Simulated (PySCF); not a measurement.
# C4H14AlNO: runs on many settings, part 2 of 3

PySCF 2.14.0. Atoms count from 0.

### Step 4. Spin-spin couplings: KT2/pcSseg-0

Job settings and geometry (Å):

```
{"job": {"kind": "j", "xc": "KT2", "basis": "pcSseg-0", "grid": 4}, "charge": 0, "multiplicity": 1}
C      1.697206     1.436016     0.825480
N      1.434148     0.198248     0.122285
C      2.676503    -0.388216    -0.345923
Al     0.196175    -1.028080    -0.369184
O     -1.498944    -0.239552    -0.131306
C     -1.922215     1.088774     0.071581
C     -2.554539    -1.159578    -0.277247
H      0.782683     1.820301     1.276293
H      2.107305     2.201131     0.150698
H      2.427642     1.279180     1.629957
H      3.361631    -0.611282     0.481252
H      2.437212    -1.325470    -0.852952
H      3.200663     0.265943    -1.053519
H      0.086151    -1.331527    -1.906386
H      0.045601    -2.263628     0.586337
H     -1.022833     1.699339     0.094947
H     -2.464195     1.182986     1.017772
H     -2.565059     1.418825    -0.750028
H     -3.154712    -1.212469     0.635345
H     -2.086058    -2.124994    -0.464616
H     -3.193286    -0.889005    -1.122446
```

Method: KT2/pcSseg-0 indirect spin-spin coupling, non-relativistic, gas phase.

The log of the run:

```text
coarse grid: 16800 points
cycle   1  E = -539.0602130574  dE =  4.201e-01  |g| = 6.287e-01  |ddm| = 4.126e+00
cycle   2  E = -538.8328958783  dE =  2.273e-01  |g| = 1.181e+00  |ddm| = 2.899e+00
cycle   3  E = -539.1502825791  dE = -3.174e-01  |g| = 1.266e-01  |ddm| = 2.272e+00
cycle   4  E = -539.1536977045  dE = -3.415e-03  |g| = 6.010e-02  |ddm| = 2.511e-01
cycle   5  E = -539.1544010861  dE = -7.034e-04  |g| = 1.488e-02  |ddm| = 7.359e-02
cycle   6  E = -539.1544441570  dE = -4.307e-05  |g| = 4.863e-03  |ddm| = 1.905e-02
cycle   7  E = -539.1544505433  dE = -6.386e-06  |g| = 5.268e-04  |ddm| = 7.206e-03
final grid: 419176 points
cycle   8  E = -539.2321426863  dE = -1.662e-05  |g| = 1.798e-02  |ddm| = 3.843e-02
cycle   9  E = -539.2320011483  dE =  1.415e-04  |g| = 3.084e-02  |ddm| = 5.933e-02
cycle  10  E = -539.2322129458  dE = -2.118e-04  |g| = 3.476e-03  |ddm| = 4.276e-02
cycle  11  E = -539.2322157754  dE = -2.830e-06  |g| = 3.138e-04  |ddm| = 4.277e-03
cycle  12  E = -539.2322157895  dE = -1.413e-08  |g| = 1.758e-04  |ddm| = 4.104e-04
cycle  13  E = -539.2322157962  dE = -6.688e-09  |g| = 1.814e-05  |ddm| = 2.698e-04
cycle  14  E = -539.2322157963  dE = -1.105e-10  |g| = 5.661e-06  |ddm| = 3.912e-05
converged SCF energy = -539.2322157963

Indirect spin-spin couplings (Hz)
  i      j    bonds     total        FC       PSO       DSO        SD
  0 C    1 N    1    -22.491   -22.272     0.271    -0.106    -0.385
  0 C    2 C    2     -2.113    -1.869    -0.239    -0.005         -
  0 C    3 Al   2      9.271     9.424    -0.097    -0.056         -
  0 C    4 O    3      0.440     0.452    -0.007    -0.006         -
  0 C    5 C    4      1.027     1.016    -0.012     0.022         -
  0 C    7 H    1    140.235   138.252     1.090     0.892         -
  0 C    8 H    1    143.384   141.555     0.969     0.860         -
  0 C    9 H    1    142.593   140.787     0.944     0.862         -
  0 C   10 H    3      2.405     2.414    -0.011     0.002         -
  0 C   11 H    3     14.327    14.690     0.142    -0.505         -
  0 C   12 H    3      1.523     1.544    -0.017    -0.005         -
  0 C   13 H    3     -0.056     0.170     0.063    -0.288         -
  0 C   14 H    3     -0.653    -0.483     0.049    -0.219         -
  0 C   15 H    5      0.365     0.101    -0.159     0.423         -
  0 C   19 H    5     -0.180    -0.021     0.056    -0.215         -
  0 C   20 H    5     -0.163    -0.025     0.068    -0.205         -
  1 N    2 C    1    -11.384   -11.023     0.200    -0.109    -0.453
  1 N    3 Al   1    -81.396   -83.451     2.124    -0.071     0.002
  1 N    4 O    2      3.327     3.417    -0.105     0.010     0.005
  1 N    5 C    3     -0.299    -0.299     0.002    -0.011     0.009
  1 N    6 C    3     -1.961    -2.007     0.024     0.026    -0.004
  1 N    7 H    2      0.200     0.396    -0.165    -0.007    -0.024
  1 N    8 H    2      0.878     1.047    -0.200     0.023     0.009
  1 N    9 H    2      1.290     1.462    -0.199     0.022     0.005
  1 N   10 H    2      0.537     0.771    -0.271     0.029     0.009
  1 N   11 H    2     -2.540    -2.385    -0.159    -0.017     0.022
  1 N   12 H    2     -0.074     0.154    -0.260     0.029     0.003
  1 N   13 H    2     -5.812    -5.879     0.004     0.051     0.013
  1 N   14 H    2     -6.962    -7.002     0.001     0.044    -0.006
  1 N   20 H    4     -0.161    -0.236    -0.020     0.097    -0.002
  2 C    3 Al   2      7.036     6.195     0.815     0.025         -
  2 C    4 O    3     -4.064    -4.112     0.017     0.030         -
  2 C    5 C    4     -0.163    -0.134     0.021    -0.051         -
  2 C    7 H    3     14.067    14.432     0.129    -0.494         -
  2 C    8 H    3      1.508     1.540    -0.018    -0.014         -
  2 C    9 H    3      3.020     2.991    -0.030     0.059         -
  2 C   10 H    1    145.687   143.819     0.974     0.894         -
  2 C   11 H    1    134.435   132.264     1.178     0.992         -
  2 C   12 H    1    145.031   143.169     0.970     0.892         -
  2 C   13 H    3      3.969     3.950    -0.001     0.019         -
  2 C   14 H    3     -0.640    -0.588     0.021    -0.074         -
  2 C   16 H    5     -0.158    -0.005     0.081    -0.235         -
  2 C   18 H    5     -0.200    -0.041     0.072    -0.231         -
  2 C   19 H    5     -0.180    -0.036     0.023    -0.167         -
  2 C   20 H    5     -0.158    -0.005     0.067    -0.220         -
  3 Al   5 C    2     -1.719    -1.567    -0.104    -0.048         -
  3 Al   6 C    2     11.238    11.246    -0.001    -0.007         -
  3 Al   7 H    3      2.789     2.866    -0.026    -0.051         -
  3 Al   8 H    3      2.588     2.703     0.167    -0.281         -
  3 Al   9 H    3      2.474     2.625     0.132    -0.283         -
  3 Al  10 H    3      2.218     2.231     0.214    -0.227         -
  3 Al  11 H    3      4.434     4.033    -0.044     0.445         -
  3 Al  12 H    3      1.502     1.534     0.218    -0.251         -
  3 Al  13 H    1    331.960   333.319    -1.908     0.549         -
  3 Al  14 H    1    320.761   322.159    -1.946     0.548         -
  3 Al  15 H    3      0.969     0.840     0.039     0.090         -
  3 Al  16 H    3      0.512     0.668     0.140    -0.297         -
  3 Al  17 H    3      0.359     0.515     0.131    -0.287         -
  3 Al  18 H    3      1.076     1.266     0.082    -0.272         -
  3 Al  19 H    3      2.336     2.184    -0.182     0.334         -
  3 Al  20 H    3      0.907     1.110     0.053    -0.256         -
  4 O    5 C    1     10.518    11.966    -1.291    -0.158         -
  4 O    6 C    1     10.976    12.384    -1.251    -0.157         -
  4 O    9 H    4     -0.238    -0.276    -0.044     0.082         -
  4 O   10 H    4     -1.374    -1.462    -0.039     0.127         -
  4 O   11 H    4     -0.859    -0.974    -0.003     0.118         -
  4 O   13 H    2    -11.703   -11.712     0.083    -0.074         -
  4 O   14 H    2    -13.356   -13.314     0.018    -0.061         -
  4 O   15 H    2     -5.636    -4.908    -0.677    -0.051         -
  4 O   16 H    2     -2.422    -1.914    -0.546     0.038         -
  4 O   17 H    2     -1.650    -1.122    -0.567     0.039         -
  4 O   18 H    2     -2.455    -1.947    -0.552     0.044         -
  4 O   19 H    2     -6.964    -6.195    -0.730    -0.039         -
  4 O   20 H    2     -1.966    -1.437    -0.574     0.044         -
  5 C    6 C    2     -2.238    -1.899    -0.303    -0.037         -
  5 C    7 H    5      1.021     0.852    -0.165     0.335         -
  5 C   11 H    5     -0.165     0.006     0.055    -0.226         -
  5 C   13 H    3     -0.059     0.109     0.040    -0.207         -
  5 C   14 H    3      0.393     0.642     0.063    -0.311         -
  5 C   15 H    1    160.716   159.424     0.344     0.948         -
  5 C   16 H    1    156.686   155.347     0.436     0.903         -
  5 C   17 H    1    154.971   153.631     0.436     0.904         -
  5 C   18 H    3      0.906     0.956     0.004    -0.054         -
  5 C   19 H    3     10.441    10.885     0.153    -0.597         -
  5 C   20 H    3      1.612     1.630     0.009    -0.026         -
  6 C   10 H    5     -0.172    -0.015     0.070    -0.227         -
  6 C   11 H    5     -0.199    -0.044     0.025    -0.180         -
  6 C   12 H    5     -0.187    -0.026     0.071    -0.231         -
  6 C   13 H    3      0.430     0.402    -0.014     0.042         -
  6 C   14 H    3      4.973     4.886    -0.031     0.118         -
  6 C   15 H    3     10.130    10.575     0.137    -0.582         -
  6 C   16 H    3      0.728     0.788    -0.002    -0.058         -
  6 C   17 H    3      1.678     1.694    -0.003    -0.012         -
  6 C   18 H    1    156.960   155.588     0.466     0.907         -
  6 C   19 H    1    159.761   158.409     0.402     0.950         -
  6 C   20 H    1    155.523   154.141     0.472     0.910         -
  7 H    8 H    2    -11.804   -10.728     0.960    -2.036         -
  7 H    9 H    2    -12.930   -11.892     0.923    -1.961         -
  7 H   10 H    4     -1.372    -0.447     0.580    -1.504         -
  7 H   12 H    4     -1.632    -0.625     0.644    -1.652         -
  7 H   13 H    4     -0.780     0.046     0.206    -1.032         -
  7 H   14 H    4     -0.357     0.104     0.056    -0.518         -
  7 H   15 H    6      1.785    -0.423    -1.319     3.527         -
  7 H   16 H    6      0.510    -0.033    -0.331     0.874         -
  7 H   17 H    6     -0.165    -0.024     0.137    -0.279         -
  7 H   18 H    6     -0.184    -0.002     0.046    -0.228         -
  7 H   19 H    6     -0.536    -0.017     0.175    -0.694         -
  7 H   20 H    6     -0.442    -0.009     0.224    -0.658         -
  8 H    9 H    2    -10.192    -9.169     0.949    -1.972         -
  8 H   10 H    4      0.483     0.920     0.287    -0.725         -
  8 H   11 H    4     -1.624    -0.656     0.623    -1.591         -
  8 H   12 H    4      1.281     0.641    -0.594     1.234         -
  8 H   13 H    4     -0.765    -0.277     0.169    -0.657         -
  8 H   14 H    4      0.255     1.169     0.411    -1.325         -
  8 H   15 H    6      0.635     0.006    -0.341     0.970         -
  8 H   16 H    6     -0.308     0.014     0.230    -0.552         -
  8 H   17 H    6     -0.234    -0.006     0.152    -0.381         -
  8 H   18 H    6     -0.533    -0.015     0.294    -0.812         -
  8 H   19 H    6     -0.638    -0.015     0.283    -0.906         -
  8 H   20 H    6     -0.453     0.004     0.245    -0.702         -
  9 H   10 H    4      1.192     0.359    -0.720     1.553         -
  9 H   11 H    4     -1.394    -0.432     0.618    -1.580         -
  9 H   12 H    4      0.768     1.060     0.162    -0.454         -
  9 H   13 H    4      0.151     1.077     0.397    -1.323         -
  9 H   14 H    4     -0.287     0.080     0.120    -0.487         -
  9 H   15 H    6     -0.186    -0.048     0.214    -0.352         -
  9 H   16 H    6     -0.287    -0.003     0.200    -0.484         -
  9 H   17 H    6     -0.548     0.029     0.404    -0.982         -
  9 H   18 H    6     -0.385     0.016     0.209    -0.611         -
  9 H   19 H    6     -0.569    -0.015     0.243    -0.797         -
  9 H   20 H    6     -0.591    -0.001     0.340    -0.930         -
 10 H   11 H    2    -12.541   -11.639     0.928    -1.830         -
 10 H   12 H    2     -8.777    -7.776     1.006    -2.007         -
 10 H   13 H    4     -1.625    -0.836     0.397    -1.187         -
 10 H   14 H    4     -0.465    -0.338     0.014    -0.141         -
 10 H   15 H    6     -0.474    -0.085     0.265    -0.654         -
 10 H   16 H    6     -0.523    -0.045     0.276    -0.754         -
 10 H   17 H    6     -0.639    -0.039     0.362    -0.961         -
 10 H   18 H    6     -0.491    -0.003     0.240    -0.728         -
 10 H   19 H    6     -0.484    -0.004     0.168    -0.648         -
 10 H   20 H    6     -0.627    -0.026     0.315    -0.916         -
 11 H   12 H    2    -12.622   -11.701     0.938    -1.859         -
 11 H   14 H    4     -0.241    -0.476    -0.368     0.603         -
 11 H   15 H    6     -0.497    -0.021     0.172    -0.647         -
 11 H   16 H    6     -0.692    -0.010     0.307    -0.990         -
 11 H   17 H    6     -0.595    -0.016     0.242    -0.821         -
 11 H   18 H    6     -0.611    -0.008     0.217    -0.821         -
 11 H   19 H    6     -0.254    -0.007    -0.097    -0.150         -
 11 H   20 H    6     -0.512    -0.003     0.163    -0.672         -
 12 H   14 H    4     -1.946    -1.011     0.433    -1.369         -
 12 H   16 H    6     -0.520     0.010     0.317    -0.847         -
 12 H   17 H    6     -0.371    -0.004     0.198    -0.565         -
 12 H   18 H    6     -0.605    -0.002     0.319    -0.922         -
 12 H   19 H    6     -0.549     0.003     0.212    -0.764         -
 12 H   20 H    6     -0.461     0.013     0.229    -0.703         -
 13 H   14 H    2     19.980    21.323    -0.050    -1.293         -
 13 H   15 H    4     -0.465    -0.024    -0.012    -0.429         -
 13 H   16 H    4     -0.786     0.210     0.445    -1.440         -
 13 H   17 H    4     -0.423    -0.170     0.054    -0.307         -
 13 H   18 H    4     -1.218    -0.351     0.461    -1.328         -
 13 H   19 H    4      0.242    -0.522    -0.475     1.239         -
 14 H   15 H    4     -0.845     0.041     0.148    -1.035         -
 14 H   16 H    4     -0.763    -0.256     0.162    -0.669         -
 14 H   17 H    4     -0.709     0.305     0.425    -1.439         -
 14 H   18 H    4     -0.441    -0.496     0.014     0.042         -
 14 H   19 H    4     -0.180    -1.594    -0.703     2.117         -
 14 H   20 H    4     -1.015    -0.293     0.426    -1.148         -
 15 H   16 H    2    -12.996   -11.837     0.904    -2.062         -
 15 H   17 H    2    -13.611   -12.478     0.886    -2.018         -
 15 H   18 H    4     -1.711    -0.561     0.628    -1.778         -
 15 H   19 H    4     -0.229     1.103     0.694    -2.026         -
 15 H   20 H    4     -1.525    -0.438     0.589    -1.675         -
 16 H   17 H    2    -10.215    -9.050     0.980    -2.145         -
 16 H   18 H    4      0.489    -0.144    -0.579     1.212         -
 16 H   19 H    4     -1.701    -0.551     0.644    -1.794         -
 17 H   19 H    4     -1.556    -0.436     0.628    -1.748         -
 17 H   20 H    4      0.542    -0.262    -0.680     1.483         -
 18 H   19 H    2    -13.459   -12.332     0.952    -2.080         -
 18 H   20 H    2    -10.024    -8.863     1.030    -2.191         -
 19 H   20 H    2    -13.420   -12.289     0.946    -2.076         -
```

It took 19 s on 1 thread of Intel Xeon 6975P-C, shared host; peak memory 0.98 GiB.

The basis is not made for couplings: without tight functions at the nuclei these values are rough.

Beyond four bonds or across contacts, the largest of 1 Hz or more: H7–H15 1.8 Hz, C5–H7 1.0 Hz.

Couplings of 1 Hz or more over one to four bonds, nine at most for each number, with means over like pairs (isotopes 27Al, 13C, 1H, 15N, 17O):

```
   pair  bonds  J (Hz)  Fermi contact (Hz)
Al3–H13      1   326.4               327.7
 C5–H15      1   157.4               156.1
  C0–H7      1   141.9               140.0
 N1–Al3      1   -81.4               -83.5
  C0–N1      1   -16.9               -16.6
  O4–C5      1    10.7                12.2
H13–H14      2    20.0                21.3
 O4–H13      2   -12.5               -12.5
H15–H16      2   -12.3               -11.1
  H7–H8      2   -11.5               -10.5
 C0–Al3      2     8.2                 7.8
 N1–H13      2    -6.4                -6.4
 Al3–C5      2     4.8                 4.8
 O4–H15      2    -3.5                -2.9
  N1–O4      2     3.3                 3.4
 C0–H10      3     6.1                 6.3
 C5–H18      3     4.2                 4.4
 Al3–H7      3     2.7                 2.7
  C0–O4      3    -1.8                -1.8
 C5–H13      3     1.4                 1.5
  N1–C5      3    -1.1                -1.2
Al3–H15      3     1.0                 1.1
```

Means hide unlike values in this fixed geometry: C0–N1 from -22.5 to -11.4 Hz; Al3–C5 from -1.7 to 11.2 Hz; O4–H15 from -7.0 to -1.6 Hz. They hold only if the pairs exchange fast.

The spin-dipole term was solved for some atoms only; pairs without it lack that part.

The response was solved for the nuclei of C, H, N alone, so couplings that need other nuclei can be missing.

Quadrupole couplings from the field gradients of the same density:

```
atom  isotope  eQq/h (MHz)     η
 Al3     27Al         31.2  0.32
  O4      17O         14.3  0.58
  N1      14N       -6.266  0.48
```

(Continued in part 3 of 3.)
